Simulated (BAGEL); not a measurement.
**HF/cc-pVDZ (density fitting with qzvpp-jkfit) run of GeH2Cl2O (SMILES [OH][GeH]([Cl])[Cl])**

What is the energy change on altering one bond length of GeH2Cl2O at HF/cc-pVDZ (density fitting with qzvpp-jkfit)? 

The calculation is run with BAGEL 1.2.2.

3 further runs of the same task are left out: 3 that didn't finish.

## Step 1: The molecule

GeH2Cl2O: 6 atoms, total charge 0, spin state singlet. SMILES: `[OH][GeH]([Cl])[Cl]`. Geometry: relaxed at PBE0-D4/def2-TZVP. This is one conformer, not always the lowest.

Bond lengths: O1–Ge2 1.752 Å, Ge2–Cl3 2.137 Å, Ge2–Cl4 2.137 Å, O1–H5 0.961 Å, Ge2–H6 1.521 Å. Angles: O1–Ge2–Cl3 109.7°, O1–Ge2–Cl4 109.7°, Cl3–Ge2–Cl4 106.8°, O1–Ge2–H6 108.2°, Cl3–Ge2–H6 111.2°, Cl4–Ge2–H6 111.3°, Ge2–O1–H5 113.6°.

## Step 2: A single-point energy at HF/cc-pVDZ (density fitting with qzvpp-jkfit)

job.json

```json
{ "bagel": [

{
  "title": "molecule",
  "basis": "cc-pvdz.json",
  "df_basis": "qzvpp-jkfit",
  "angstrom": "true",
  "geometry": [
    { "atom": "O", "xyz": [      -0.161000,       1.291000,      -0.614200 ] },
    { "atom": "Ge", "xyz": [      -0.065400,      -0.148800,       0.378900 ] },
    { "atom": "Cl", "xyz": [       1.948500,      -0.862600,       0.421700 ] },
    { "atom": "Cl", "xyz": [      -1.252400,      -1.700600,      -0.487400 ] },
    { "atom": "H", "xyz": [       0.126400,       1.152000,      -1.521000 ] },
    { "atom": "H", "xyz": [      -0.554000,       0.204900,       1.775700 ] }
  ]
},

{
  "title": "hf"
},

{
  "title": "print",
  "file": "orbitals.molden",
  "orbitals": "true"
}

]}
```

The basis set cc-pVDZ is read from a file made from the Basis Set Exchange's data (not shown).

On the command line:

```console
BAGEL_NUM_THREADS=1 BAGEL job.json > job.out
```

Output:

```text
* using 1 threads per process

  ===============================================================
  ===============================================================

  *** Geometry ***

  { "atom" : "O", "xyz" : [     -0.304246,      2.439636,     -1.160670 ] },
  { "atom" : "Ge", "xyz" : [     -0.123588,     -0.281191,      0.716017 ] },
  { "atom" : "Cl", "xyz" : [      3.682131,     -1.630078,      0.796898 ] },
  { "atom" : "Cl", "xyz" : [     -2.366693,     -3.213668,     -0.921053 ] },
  { "atom" : "H", "xyz" : [      0.238861,      2.176964,     -2.874273 ] },
  { "atom" : "H", "xyz" : [     -1.046908,      0.387205,      3.355587 ] },

  Number of auxiliary basis functions:      635

  Since a DF basis is specified, we compute 2- and 3-index integrals:
    o Being stored without compression. Storage requirement is 0.038 GB

  Number of basis functions:       87
  Number of electrons      :       76

    * METHOD: MOLECULE                             0.32

  *** RHF ***

  === Nuclear Repulsion ===
   472.3860354439

      * DIIS with orbital gradients will be used.

  === RHF iteration (cc-pvdz.json) ===
      0      -3070.26993997          0.01490387           0.19
      1      -3070.40195616          0.01076273           0.17
      2      -3070.48720794          0.00095838           0.15
      3      -3070.48835080          0.00036468           0.14
      4      -3070.48852696          0.00008739           0.15
      5      -3070.48853630          0.00002377           0.14
      6      -3070.48853744          0.00000770           0.17
      7      -3070.48853757          0.00000112           0.18
      8      -3070.48853757          0.00000042           0.13
      9      -3070.48853757          0.00000015           0.17
     10      -3070.48853757          0.00000005           0.14
     11      -3070.48853757          0.00000002           0.13
     12      -3070.48853757          0.00000001           0.14
    * SCF iteration converged.

    * Permanent dipole moment:
           (    0.075822,    -0.269736,    -0.004263) a.u.

    * METHOD: HF                                   2.34

    * METHOD: PRINT                                0.01

  ===============================================================
```

Run time: 3.6 s. Hardware: 1 thread of Intel Xeon 6975P-C (Granite Rapids), shared host; peak memory 0.18 GiB.

## Step 3: The distorted shape, same level

input.json

```json
{ "bagel": [

{
  "title": "molecule",
  "basis": "cc-pvdz.json",
  "df_basis": "qzvpp-jkfit",
  "angstrom": true,
  "geometry": [
    { "atom": "O", "xyz": [   -1.167923,    1.647890,   -0.635599 ] },
    { "atom": "Ge", "xyz": [   -1.072323,    0.208090,    0.357501 ] },
    { "atom": "Cl", "xyz": [    1.948500,   -0.862600,    0.421700 ] },
    { "atom": "Cl", "xyz": [   -2.259323,   -1.343710,   -0.508799 ] },
    { "atom": "H", "xyz": [   -0.880523,    1.508890,   -1.542399 ] },
    { "atom": "H", "xyz": [   -1.560923,    0.561790,    1.754301 ] }
  ]
},
{ "title": "hf" },
{ "title": "print", "file": "orbitals.molden", "orbitals": true }

]}
```

The basis set cc-pVDZ is read from a file made from the Basis Set Exchange's data (not shown).

On the command line:

```console
BAGEL_NUM_THREADS=1 BAGEL input.json > input.out
```

Output:

```text
* using 1 threads per process

  ===============================================================
  ===============================================================

  *** Geometry ***

  { "atom" : "O", "xyz" : [     -2.207055,      3.114061,     -1.201108 ] },
  { "atom" : "Ge", "xyz" : [     -2.026397,      0.393233,      0.675579 ] },
  { "atom" : "Cl", "xyz" : [      3.682131,     -1.630078,      0.796898 ] },
  { "atom" : "Cl", "xyz" : [     -4.269502,     -2.539244,     -0.961491 ] },
  { "atom" : "H", "xyz" : [     -1.663947,      2.851389,     -2.914712 ] },
  { "atom" : "H", "xyz" : [     -2.949717,      1.061629,      3.315148 ] },

  Number of auxiliary basis functions:      635

  Since a DF basis is specified, we compute 2- and 3-index integrals:
    o Being stored without compression. Storage requirement is 0.038 GB

  Number of basis functions:       87
  Number of electrons      :       76

    * METHOD: MOLECULE                             0.34

  *** RHF ***

  === Nuclear Repulsion ===
   411.7334746978

      * DIIS with orbital gradients will be used.

  === RHF iteration (cc-pvdz.json) ===
      0      -3070.08398214          0.01604423           0.18
      1      -3070.24758198          0.01269864           0.17
      2      -3070.37678377          0.00104792           0.18
      3      -3070.37872234          0.00042370           0.16
      4      -3070.37904306          0.00015755           0.17
      5      -3070.37908579          0.00004239           0.16
      6      -3070.37909150          0.00001586           0.17
      7      -3070.37909226          0.00000360           0.17
      8      -3070.37909231          0.00000158           0.19
      9      -3070.37909231          0.00000094           0.18
     10      -3070.37909232          0.00000038           0.16
     11      -3070.37909232          0.00000019           0.17
     12      -3070.37909232          0.00000008           0.16
     13      -3070.37909232          0.00000004           0.17
     14      -3070.37909232          0.00000002           0.17
     15      -3070.37909232          0.00000001           0.17
    * SCF iteration converged.

    * Permanent dipole moment:
           (    2.214448,    -0.904487,     0.145268) a.u.

    * METHOD: HF                                   3.07

    * METHOD: PRINT                                0.02

  ===============================================================
```

Wall time 4.8 s (1 thread of Intel Xeon 6975P-C (Granite Rapids), shared host); peak memory 0.18 GiB.

## Step 4: Outcome

At HF/cc-pVDZ (density fitting with qzvpp-jkfit):

| quantity | value |
| --- | --- |
| first shape: total energy | -3070.48854 Eh |
| first shape: dipole moment | 0.71 D |
| first shape: HOMO energy | -12.60 eV |
| first shape: LUMO energy | 3.29 eV |
| first shape: HOMO–LUMO gap | 15.89 eV |
| distorted shape: total energy | -3070.37909 Eh |
| distorted shape: dipole moment | 6.09 D |
| distorted shape: HOMO energy | -10.42 eV |
| distorted shape: LUMO energy | -1.36 eV |
| distorted shape: HOMO–LUMO gap | 9.06 eV |
| energy change with the Ge2–Cl3 bond stretched from 2.137 to 3.206 Å | 2.978 eV |

In words: With the Ge2–Cl3 bond stretched from 2.137 to 3.206 Å the energy rises by 2.98 eV (69 kcal/mol). The first shape isn't relaxed at this level, so the change isn't measured from a minimum. A restricted reference can't describe the breaking bond well at this length.
